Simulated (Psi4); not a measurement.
# ZrCl4 (zirconium tetrachloride): OMP2/def2-SVP (core potential, density fitting for correlation)

What is the vertical singlet–triplet gap of ZrCl4 (zirconium tetrachloride) at OMP2/def2-SVP (core potential, density fitting for correlation)? 

Program for the calculation: Psi4 1.11.

12 further runs of the same task are left out: 11 that didn't finish, 1 set aside as unsound or not needed.

## (1) The molecule

ZrCl4 has 5 atoms, charge 0, and is taken as a singlet. As SMILES, `Cl[Zr](Cl)(Cl)Cl`. The shape is that of a PBE0-D4/def2-TZVP optimisation.

Bond lengths: Cl1–Zr2 2.316 Å, Zr2–Cl3 2.316 Å, Zr2–Cl4 2.316 Å, Zr2–Cl5 2.316 Å. Angles: Cl1–Zr2–Cl3 109.5°, Cl1–Zr2–Cl4 109.5°, Cl1–Zr2–Cl5 109.5°, Cl3–Zr2–Cl4 109.5°, Cl3–Zr2–Cl5 109.5°, Cl4–Zr2–Cl5 109.5°.

## (2) The energy at OMP2/def2-SVP (core potential, density fitting for correlation)

input.in reads:

```
memory 2200 MB

molecule {
  0 1
  Cl
  Zr 1 2.315985
  Cl 2 2.316005 1 109.47151
  Cl 2 2.315974 1 109.46869 3 119.99964
  Cl 2 2.315995 4 109.47064 1 -119.9973
  symmetry c1
}

set basis def2-SVP
set puream true
set e_convergence 1e-09
set d_convergence 1e-08
set scf_type pk
set num_frozen_docc 20

energy('omp2')
print_variables()
```

Launch:

```bash
$ psi4 -i input.in -o input.out -n 1
```

input.out:

```text
[...]
    !!!  WARNING: ECP capability is in beta. Please check occupations closely.  !!!
[...]
  Running in c1 symmetry.
[...]
  Nuclear repulsion =  429.068150233988888
[...]
  Multiplicity = 1
[...]
  Nalpha       = 40
  Nbeta        = 40
[...]
    Number of basis functions: 103
[...]
   @RHF iter   1: -1884.15034440215959   -7.32945e-01   3.91179e-03 ADIIS/DIIS
[...]
   @RHF iter  12: -1884.28659231374468   -2.72848e-12   3.96425e-09 DIIS
[...]
    Orbital Energies [Eh]
    ---------------------
    Doubly Occupied:
       1A   -104.813950     2A   -104.813911     3A   -104.813909
       4A   -104.813909     5A    -10.578502     6A    -10.578499
       7A    -10.578498     8A    -10.578497     9A     -8.052343
      10A     -8.052330    11A     -8.052329    12A     -8.052328
      13A     -8.050632    14A     -8.050632    15A     -8.050622
      16A     -8.050622    17A     -8.050621    18A     -8.050613
      19A     -8.050613    20A     -8.050612    21A     -2.680659
      22A     -1.657299    23A     -1.657298    24A     -1.657298
      25A     -1.105470    26A     -1.090460    27A     -1.090458
      28A     -1.090457    29A     -0.551035    30A     -0.542995
      31A     -0.542993    32A     -0.542991    33A     -0.524012
      34A     -0.524012    35A     -0.503842    36A     -0.503841
[...]
  @RHF Final Energy: -1884.28659231374468
   => Energetics <=
    Nuclear Repulsion Energy =            429.0681502339888880
    One-Electron Energy =               -3473.9345301314742755
    Two-Electron Energy =                1160.5797875837406536
    Total Energy =                      -1884.2865923137446771
[...]
 Multipole Moments:
 ------------------------------------------------------------------------------------
     Multipole            Electronic (a.u.)      Nuclear  (a.u.)        Total (a.u.)
 ------------------------------------------------------------------------------------
 L = 1.  Multiply by 2.5417464519 to convert [e a0] to [Debye]
 Dipole X            :         -0.0006407            0.0006308           -0.0000099
 Dipole Y            :         -0.0008757            0.0008546           -0.0000211
 Dipole Z            :          0.0009995           -0.0009466            0.0000529
 Magnitude           :                                                    0.0000578
[...]
	Warning: cc_lambda option is changed to TRUE
	For this residual convergence, default PCG convergence is:     1.00e-07
[...]
	DF-MP2 Total Energy (a.u.)         : -1885.05516303771651
[...]
	DF-MP2 Total Energy (a.u.)         : -1885.07148983284060
[...]
	DF-OMP2 Total Energy (a.u.)        : -1885.07148983278353
[...]
```

Wall time 85 s (1 thread of Intel Xeon Platinum 8259CL at 2.50GHz (Skylake/Cascade Lake), shared host); peak memory 0.47 GiB.

## (3) The triplet

cl4zr.py reads:

```python
import psi4

psi4.set_memory(2200000000)
psi4.set_num_threads(1)
psi4.core.set_output_file('output.dat', False)

geom = psi4.geometry("""
0 3
Cl
Zr 1 2.315985
Cl 2 2.316005 1 109.47151
Cl 2 2.315974 1 109.46869 3 119.99964
Cl 2 2.315995 4 109.47064 1 -119.9973
symmetry c1
no_reorient
no_com
""")

psi4.set_options({
    'basis': 'def2-SVP',
    'reference': 'uhf',
    'puream': True,
    'e_convergence': 1e-09,
    'd_convergence': 1e-08,
    'scf_type': 'pk',
    'num_frozen_docc': 20,
    'maxiter': 100,
})

result = psi4.energy('omp2')
print(f'omp2 energy: {result:.10f} Eh')
for k, v in sorted(psi4.core.scalar_variables().items()):
    print(f'{k:45s} {v:18.10f}')
```

Launch:

```bash
$ python cl4zr.py
```

output.dat, cut to the lines that bear on the results:

```text
[...]
    !!!  WARNING: ECP capability is in beta. Please check occupations closely.  !!!
[...]
  Running in c1 symmetry.
[...]
  Nuclear repulsion =  429.068150233988888
[...]
  Multiplicity = 3
[...]
  Nalpha       = 41
  Nbeta        = 39
[...]
    Number of basis functions: 103
[...]
   @UHF iter   1: -1883.94503011320467   -6.35183e-01   3.29086e-03 ADIIS/DIIS
[...]
   @UHF iter  69: -1884.07022528559764   -1.36424e-12   9.90150e-09 DIIS
[...]
   @S^2 Observed:                2.029421866E+00
[...]
  @UHF Final Energy: -1884.07022528559764
   => Energetics <=
    Nuclear Repulsion Energy =            429.0681502339888880
    One-Electron Energy =               -3474.5219787078322042
    Two-Electron Energy =                1161.3836031882456155
    Total Energy =                      -1884.0702252855976440
  UHF NO Occupations:
  HONO-2 :   39  A 1.9885781
  HONO-1 :   40  A 1.0000000
[...]
 Multipole Moments:
 ------------------------------------------------------------------------------------
     Multipole            Electronic (a.u.)      Nuclear  (a.u.)        Total (a.u.)
 ------------------------------------------------------------------------------------
 L = 1.  Multiply by 2.5417464519 to convert [e a0] to [Debye]
 Dipole X            :          0.9933524            0.0006308            0.9939832
 Dipole Y            :          0.5729918            0.0008546            0.5738464
 Dipole Z            :         -0.8106251           -0.0009466           -0.8115717
 Magnitude           :                                                    1.4056852
[...]
	Warning: cc_lambda option is changed to TRUE
	For this residual convergence, default PCG convergence is:     1.00e-07
[...]
	DF-SCS-MP2 Total Energy (a.u.)     : -1884.77905123517166
	DF-SOS-MP2 Total Energy (a.u.)     : -1884.75904879426162
[...]
	DF-SCS-OMP2 Total Energy (a.u.)    : -1884.79325915292134
	DF-SOS-OMP2 Total Energy (a.u.)    : -1884.71436628462584
	DF-SCS(N)-OMP2 Total Energy (a.u.) : -1884.45864389370740
[...]
	DF-OMP2 Total Energy (a.u.)        : -1884.83899876575583
[...]
```

Wall time 5.2 min (1 thread of Intel Xeon Platinum 8259CL at 2.50GHz (Skylake/Cascade Lake), shared host); peak memory 0.44 GiB.

## (4) Summary of results

At OMP2/def2-SVP (core potential, density fitting for correlation), 20 core orbitals frozen:

| quantity | value |
| --- | --- |
| singlet: total energy | -1885.07149 Eh |
| singlet: HOMO energy (Hartree–Fock orbitals) | -13.01 eV |
| singlet: LUMO energy (Hartree–Fock orbitals) | 1.03 eV |
| singlet: HOMO–LUMO gap (Hartree–Fock orbitals) | 14.04 eV |
| singlet: correlation energy (20 core orbitals frozen) | -784.9 mEh |
| triplet: total energy | -1884.83900 Eh |
| triplet: HOMO energy (Hartree–Fock orbitals) (highest over α and β) | -7.88 eV |
| triplet: LUMO energy (Hartree–Fock orbitals) (lowest over α and β) | -5.62 eV |
| triplet: correlation energy (20 core orbitals frozen) | -768.8 mEh |
| triplet: ⟨S²⟩ of the reference determinant | 2.029 |
| vertical energy of the triplet above the singlet | 6.326 eV |

At this shape the triplet lies 6.33 eV (146 kcal/mol) above the singlet.
